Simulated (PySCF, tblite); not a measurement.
**C₃H₁₀ClGaSi: geometry, infrared bands and NMR shifts**

Aim: predict the infrared bands and NMR shifts of C₃H₁₀ClGaSi (`[SiH3]CC[CH2][GaH][Cl]`).

The runs use tblite 0.8.0 and PySCF 2.14.0, with density-fitted response routines of our own; the level of theory stands in each step. All values are computed, except where a source is named. Atoms count from 0, in the outputs and in this text.

**1. Starting geometry**

16 atoms, charge 0, multiplicity 1; geometry from: force field or distance geometry start.

Bonds of the start (Å): Si0–C1 1.85, C1–C2 1.50, C2–C3 1.48, C3–Ga4 2.06, Ga4–Cl5 2.27, Si0–H6 1.48, Si0–H7 1.47, Si0–H8 1.46, C1–H9 1.09, C1–H10 1.13, C2–H11 1.13, C2–H12 1.13, C3–H13 1.13, C3–H14 1.11, Ga4–H15 1.63.

**2. Optimising the geometry with GFN2-xTB**

Job settings and geometry (Å):

```
{"job": {"kind": "relax", "xc": "GFN2-xTB", "basis": "xTB"}, "charge": 0, "multiplicity": 1}
Si    -1.495000     1.004600     0.301500
C     -1.282900    -0.732100    -0.301900
C     -0.081400    -1.356900     0.341900
C      1.235500    -0.726300     0.091600
Ga     1.587600     1.210000     0.691700
Cl     2.017400     2.994100    -0.637700
H     -2.929900     1.373700     0.395200
H     -0.991100     1.066100     1.685400
H     -0.769800     1.908600    -0.589500
H     -1.321500    -0.829100    -1.390300
H     -2.187000    -1.299400     0.075800
H     -0.311300    -1.389000     1.452400
H     -0.065200    -2.443500     0.044900
H      2.071200    -1.286900     0.600000
H      1.497100    -0.640800    -0.981900
H      3.018700     1.155800     1.476900
```

The run is started by

```sh
$ OMP_NUM_THREADS=1 python probes_run.py task.json out
```

One launch serves the whole session: the jobs run in the order shown.

The log of the run:

```text
step      E/eV     max force
  0    -517.41300    2.498
  1    -517.62750    1.606
  2    -517.73546    1.112
  3    -517.82123    0.833
  4    -517.87066    0.873
  5    -517.91681    0.759
  6    -517.95981    0.560
  7    -517.99065    0.503
  8    -518.01161    0.354
  9    -518.02337    0.327
 10    -518.03150    0.285
 11    -518.03963    0.256
 12    -518.04663    0.232
 13    -518.05334    0.260
 14    -518.06173    0.312
 15    -518.07200    0.288
 16    -518.08233    0.243
 17    -518.09170    0.304
 18    -518.10092    0.320
 19    -518.11190    0.287
 20    -518.12385    0.341
 21    -518.13359    0.282
 22    -518.14066    0.228
 23    -518.14624    0.170
 24    -518.15096    0.163
 25    -518.15561    0.156
 26    -518.16075    0.199
 27    -518.16670    0.182
 28    -518.17276    0.162
 29    -518.17750    0.168
 30    -518.18156    0.162
 31    -518.18606    0.166
 32    -518.19038    0.164
 33    -518.19422    0.156
 34    -518.19760    0.158
 35    -518.20064    0.150
 36    -518.20398    0.185
 37    -518.20829    0.178
 38    -518.21307    0.192
 39    -518.21666    0.167
 40    -518.21948    0.131
 41    -518.22307    0.154
 42    -518.22730    0.167
 43    -518.23179    0.190
 44    -518.23562    0.185
 45    -518.23917    0.172
 46    -518.24245    0.148
 47    -518.24560    0.128
 48    -518.24761    0.095
 49    -518.24897    0.092
 50    -518.25032    0.096
 51    -518.25206    0.108
 52    -518.25350    0.085
 53    -518.25437    0.060
 54    -518.25496    0.058
 55    -518.25561    0.070
 56    -518.25637    0.083
 57    -518.25709    0.059
 58    -518.25766    0.059
 59    -518.25820    0.066
 60    -518.25892    0.079
 61    -518.25986    0.088
 62    -518.26084    0.074
 63    -518.26175    0.073
 64    -518.26268    0.083
 65    -518.26384    0.104
 66    -518.26527    0.103
 67    -518.26657    0.084
 68    -518.26738    0.070
 69    -518.26788    0.067
 70    -518.26837    0.064
 71    -518.26927    0.081
 72    -518.27059    0.088
 73    -518.27196    0.094
 74    -518.27301    0.082
 75    -518.27384    0.067
 76    -518.27459    0.070
 77    -518.27547    0.062
 78    -518.27633    0.068
 79    -518.27708    0.074
 80    -518.27778    0.073
 81    -518.27872    0.083
 82    -518.27984    0.074
 83    -518.28097    0.078
 84    -518.28193    0.086
 85    -518.28300    0.083
 86    -518.28444    0.079
 87    -518.28629    0.089
 88    -518.28803    0.078
 89    -518.28932    0.091
 90    -518.29020    0.075
 91    -518.29090    0.057
 92    -518.29172    0.063
 93    -518.29231    0.054
 94    -518.29288    0.047
 95    -518.29327    0.053
 96    -518.29367    0.053
 97    -518.29419    0.061
 98    -518.29495    0.077
 99    -518.29577    0.067
100    -518.29630    0.049
101    -518.29653    0.033
102    -518.29666    0.026
103    -518.29681    0.030
104    -518.29699    0.029
105    -518.29715    0.027
106    -518.29726    0.028
107    -518.29738    0.028
108    -518.29758    0.036
109    -518.29786    0.038
110    -518.29816    0.045
111    -518.29835    0.034
112    -518.29846    0.021
113    -518.29855    0.018
114    -518.29864    0.027
115    -518.29873    0.028
116    -518.29878    0.018
117    -518.29881    0.013
118    -518.29885    0.016
119    -518.29889    0.023
120    -518.29893    0.020
121    -518.29895    0.010
122    -518.29896    0.007
```

Step by step: (not every step is listed)

| step | energy from step 0 (eV) | largest force (eV/Å) |
| --- | --- | --- |
| 0 | 0.0000 | 2.4982 |
| 1 | -0.2145 | 1.6065 |
| 2 | -0.3225 | 1.1118 |
| 3 | -0.4082 | 0.8334 |
| 4 | -0.4577 | 0.8727 |
| 5 | -0.5038 | 0.7592 |
| 6 | -0.5468 | 0.5603 |
| 7 | -0.5776 | 0.5033 |
| 8 | -0.5986 | 0.3542 |
| 18 | -0.6879 | 0.3196 |
| 28 | -0.7598 | 0.1624 |
| 38 | -0.8001 | 0.1919 |
| 48 | -0.8346 | 0.0948 |
| 58 | -0.8447 | 0.0592 |
| 68 | -0.8544 | 0.0700 |
| 78 | -0.8633 | 0.0683 |
| 88 | -0.8750 | 0.0777 |
| 98 | -0.8819 | 0.0774 |
| 108 | -0.8846 | 0.0363 |
| 117 | -0.8858 | 0.0130 |
| 118 | -0.8859 | 0.0156 |
| 119 | -0.8859 | 0.0226 |
| 120 | -0.8859 | 0.0199 |
| 121 | -0.8859 | 0.0100 |
| 122 | -0.8860 | 0.0073 |

Distances of close pairs at the start and the end, largest changes first:

| bond | before (Å) | after (Å) | change (Å) |
| --- | --- | --- | --- |
| Ga4–Cl5 | 2.266 | 2.088 | -0.178 |
| Si0–C1 | 1.851 | 1.907 | +0.057 |
| Ga4–H15 | 1.633 | 1.582 | -0.051 |
| C2–C3 | 1.481 | 1.531 | +0.050 |
| C1–H10 | 1.132 | 1.093 | -0.040 |
| C2–H11 | 1.135 | 1.097 | -0.037 |
| C2–H12 | 1.127 | 1.096 | -0.030 |
| C3–H13 | 1.127 | 1.099 | -0.029 |

The end geometry stands in the next job.

**3. Infrared spectrum with GFN2-xTB**

Job settings and geometry (Å):

```
{"job": {"kind": "ir", "xc": "GFN2-xTB", "basis": "xTB"}, "charge": 0, "multiplicity": 1}
Si    -1.496326     1.073043     0.379159
C     -1.258103    -0.774638    -0.030262
C      0.081477    -1.370955     0.397408
C      1.274616    -0.718904    -0.306278
Ga     1.756447     1.097582     0.496595
Cl     2.790473     2.588677    -0.536601
H     -2.887863     1.415264     0.073078
H     -1.221349     1.318665     1.803261
H     -0.626380     1.945331    -0.452376
H     -1.384385    -0.922841    -1.105634
H     -2.056492    -1.342785     0.452871
H      0.192730    -1.260399     1.483415
H      0.075148    -2.445524     0.180165
H      2.146202    -1.383848    -0.232552
H      1.074480    -0.603153    -1.380761
H      1.531725     1.393428     2.034583
```

The log of the run:

```text
mode    cm-1     km/mol
  1      32.3      0.60
  2      50.4      0.45
  3      93.0      1.20
  4     112.9      2.25
  5     159.0      4.03
  6     196.7      0.68
  7     247.6      1.81
  8     370.2     33.23
  9     380.0     62.79
 10     389.2     12.31
 11     476.1    110.81
 12     487.6     35.76
 13     525.5    176.31
 14     567.1    169.03
 15     640.2     53.69
 16     683.4      4.18
 17     757.5    154.40
 18     774.6    211.27
 19     780.9    198.75
 20     821.4    212.03
 21     922.8     16.76
 22     956.4     23.31
 23    1031.0      3.15
 24    1114.1      8.45
 25    1132.7     22.50
 26    1204.6      8.00
 27    1229.8     16.74
 28    1295.3      3.57
 29    1339.1      5.28
 30    1439.0      7.14
 31    1470.2      2.42
 32    1488.7      6.27
 33    1544.2    391.44
 34    2039.5    433.84
 35    2190.4    233.79
 36    2256.1    368.37
 37    2866.1     34.14
 38    2885.1     23.05
 39    2900.9     42.43
 40    2924.9     54.16
 41    2956.8     45.62
 42    2970.8     30.22
```

Which atoms move in the most intense modes:

| cm⁻¹ | km/mol | atoms |
| --- | --- | --- |
| 526 | 176.3 | H6 38 %, H7 14 %, H15 11 % |
| 775 | 211.3 | H7 32 %, H6 25 %, H8 12 % |
| 781 | 198.8 | C1 18 %, H7 17 %, H10 16 %, H6 13 % |
| 821 | 212.0 | H8 47 %, H6 45 % |
| 1544 | 391.4 | H15 94 % |
| 2040 | 433.8 | H8 97 % |
| 2190 | 233.8 | H7 96 % |
| 2256 | 368.4 | H6 96 % |

**4. Nuclear shieldings: PBE0/pcSseg-1**

Settings changed since step 3:

```diff
@@ -1,2 +1,2 @@
-{"job": {"kind": "ir", "xc": "GFN2-xTB", "basis": "xTB"}, "charge": 0, "multiplicity": 1}
+{"job": {"kind": "nmr", "xc": "PBE0", "basis": "pcSseg-1"}, "charge": 0, "multiplicity": 1}
 Si    -1.496326     1.073043     0.379159
```

Level: GIAO PBE0/pcSseg-1 NMR shielding, non-relativistic, gas phase.

The log of the run:

```text
coarse grid: 60408 points
cycle   1  E = -2793.8807652951  dE = -2.889e-01  |g| = 1.051e+00  |ddm| = 3.598e+00
cycle   2  E = -2793.7887668846  dE =  9.200e-02  |g| = 1.291e+00  |ddm| = 1.438e+00
cycle   3  E = -2793.9976799201  dE = -2.089e-01  |g| = 7.721e-02  |ddm| = 9.359e-01
cycle   4  E = -2793.9987127801  dE = -1.033e-03  |g| = 2.568e-02  |ddm| = 9.985e-02
cycle   5  E = -2793.9988814557  dE = -1.687e-04  |g| = 6.685e-03  |ddm| = 3.132e-02
cycle   6  E = -2793.9988918951  dE = -1.044e-05  |g| = 1.591e-03  |ddm| = 7.357e-03
cycle   7  E = -2793.9988925921  dE = -6.970e-07  |g| = 2.926e-04  |ddm| = 1.984e-03
final grid: 124312 points
cycle   8  E = -2793.9988702513  dE = -7.752e-08  |g| = 3.926e-04  |ddm| = 2.199e-03
cycle   9  E = -2793.9988702282  dE =  2.316e-08  |g| = 5.050e-04  |ddm| = 8.955e-04
cycle  10  E = -2793.9988702913  dE = -6.308e-08  |g| = 4.173e-05  |ddm| = 4.903e-04
cycle  11  E = -2793.9988702916  dE = -3.070e-10  |g| = 7.074e-06  |ddm| = 3.719e-05
converged SCF energy = -2793.9988702916

GIAO shielding tensors (ppm)
atom      isotropic    diamagn.    paramagn.     s11        s22        s33       span
  0 Si     425.358     880.157    -454.798    383.359    422.669    470.047     86.688
  1 C      171.259     252.258     -80.999    156.633    166.236    190.907     34.274
  2 C      160.589     247.257     -86.668    154.736    162.273    164.759     10.023
  3 C      157.050     252.978     -95.928    143.007    154.766    173.377     30.370
  4 Ga    1225.788    2638.134   -1412.346   1086.034   1223.970   1367.359    281.325
  5 Cl     876.777    1148.577    -271.801    666.186    911.171   1052.973    386.788
  6 H       27.686      28.611      -0.925     24.070     25.096     33.894      9.824
  7 H       27.735      29.530      -1.795     24.193     26.813     32.199      8.006
  8 H       27.448      29.812      -2.364     22.458     29.153     30.734      8.276
  9 H       30.858      31.626      -0.768     26.748     28.667     37.159     10.410
 10 H       30.393      30.362       0.032     24.767     28.098     38.315     13.549
 11 H       29.736      31.608      -1.872     26.230     28.411     34.566      8.336
 12 H       29.219      30.307      -1.088     22.990     28.076     36.592     13.602
 13 H       30.175      29.895       0.280     24.591     29.016     36.917     12.325
 14 H       30.605      31.911      -1.306     26.441     30.066     35.308      8.867
 15 H       25.184      27.510      -2.326     18.860     21.396     35.295     16.435
```

Run time: 61 s. Hardware: 1 thread of Arm Neoverse N1, shared host; peak memory 0.99 GiB.

The references, computed at this level on geometries of the same kind, shield at (ppm): 1H TMS 31.72, 13C TMS 186.9, 29Si TMS 349.2, 35Cl HCl 950. Their shielding less the atom's gives the shift. The references are single molecules in the gas phase. Atoms listed in one row are averaged.

| atoms | environment | σ (ppm) | δ (ppm) |
| --- | --- | --- | --- |
| C3 | sp3 CH2 bonded to Ga | 157.1 | 29.9 |
| C2 | sp3 CH2 | 160.6 | 26.3 |
| C1 | sp3 CH2 bonded to Si | 171.3 | 15.7 |
| H15 | hydrogen on a Ga bonded to C, Cl | 25.18 | 6.53 |
| H6, H7, H8 | hydrogen on a silicon bonded to C | 27.62 | 4.09 |
| H11, H12 | hydrogen on an sp3 CH2 | 29.48 | 2.24 |
| H13, H14 | hydrogen on an sp3 CH2 bonded to Ga | 30.39 | 1.33 |
| H9, H10 | hydrogen on an sp3 CH2 bonded to Si | 30.63 | 1.09 |
| Si0 | silicon bonded to C, 3 H | 425.4 | -76.2 |
| Ga4 | Ga bonded to C, Cl, H | 1226 | – |
| Cl5 | chlorine bonded to Ga | 877 | 73 |

The run also stored atomic charges by several schemes (e):

| atoms | Mulliken | IAO | Hirshfeld | ESP fit |
| --- | --- | --- | --- | --- |
| Si0 | 0.42 | 0.58 | 0.31 | 0.37 |
| C1 | -0.53 | -0.53 | -0.15 | -0.26 |
| C2 | -0.21 | -0.23 | -0.07 | 0.21 |
| C3 | -0.59 | -0.53 | -0.18 | -0.37 |
| Ga4 | 0.68 | 0.61 | 0.42 | 0.57 |
| Cl5 | -0.39 | -0.31 | -0.21 | -0.30 |

Mayer bond orders: Si0–C1 0.92, C1–C2 1.04, C2–C3 1.01, C3–Ga4 0.84, Ga4–Cl5 0.95.

**5. Outcome**

| quantity | value |
| --- | --- |
| strongest single infrared mode (GFN2-xTB) | 2040 cm⁻¹, 434 km/mol |
| zero-point energy (GFN2-xTB) | 69.6 kcal/mol |
| 13C shifts against TMS (PBE0/pcSseg-1) | 29.9, 26.3, 15.7 ppm |
| 1H shifts against TMS (PBE0/pcSseg-1, means over atoms taken as alike) | 6.53, 4.09, 2.24, 1.33, 1.09 ppm |
| 29Si shifts against TMS (PBE0/pcSseg-1) | -76.2 ppm |
| 35Cl shifts against HCl (PBE0/pcSseg-1) | 73 ppm |
| shieldings of Ga (PBE0/pcSseg-1) | Ga4 1225.8 ppm |

In words: Relaxing lowered the energy by 0.886 eV in 122 steps; the close pair that moved most is Ga4–Cl5, from 2.266 to 2.088 Å. No mode is imaginary among the 42: a minimum at this level. The strongest single mode, at 2040 cm⁻¹, moves mainly H8. Unscaled tight-binding wavenumbers are off by several per cent, some by more. Its intensities can rank the bands wrongly. At PBE0/pcSseg-1: The widest tensor belongs to Cl5: span 387 ppm, with a paramagnetic part of -272 ppm. Spin-orbit coupling is left out, which matters for shieldings and couplings at and beside the heavy atoms.
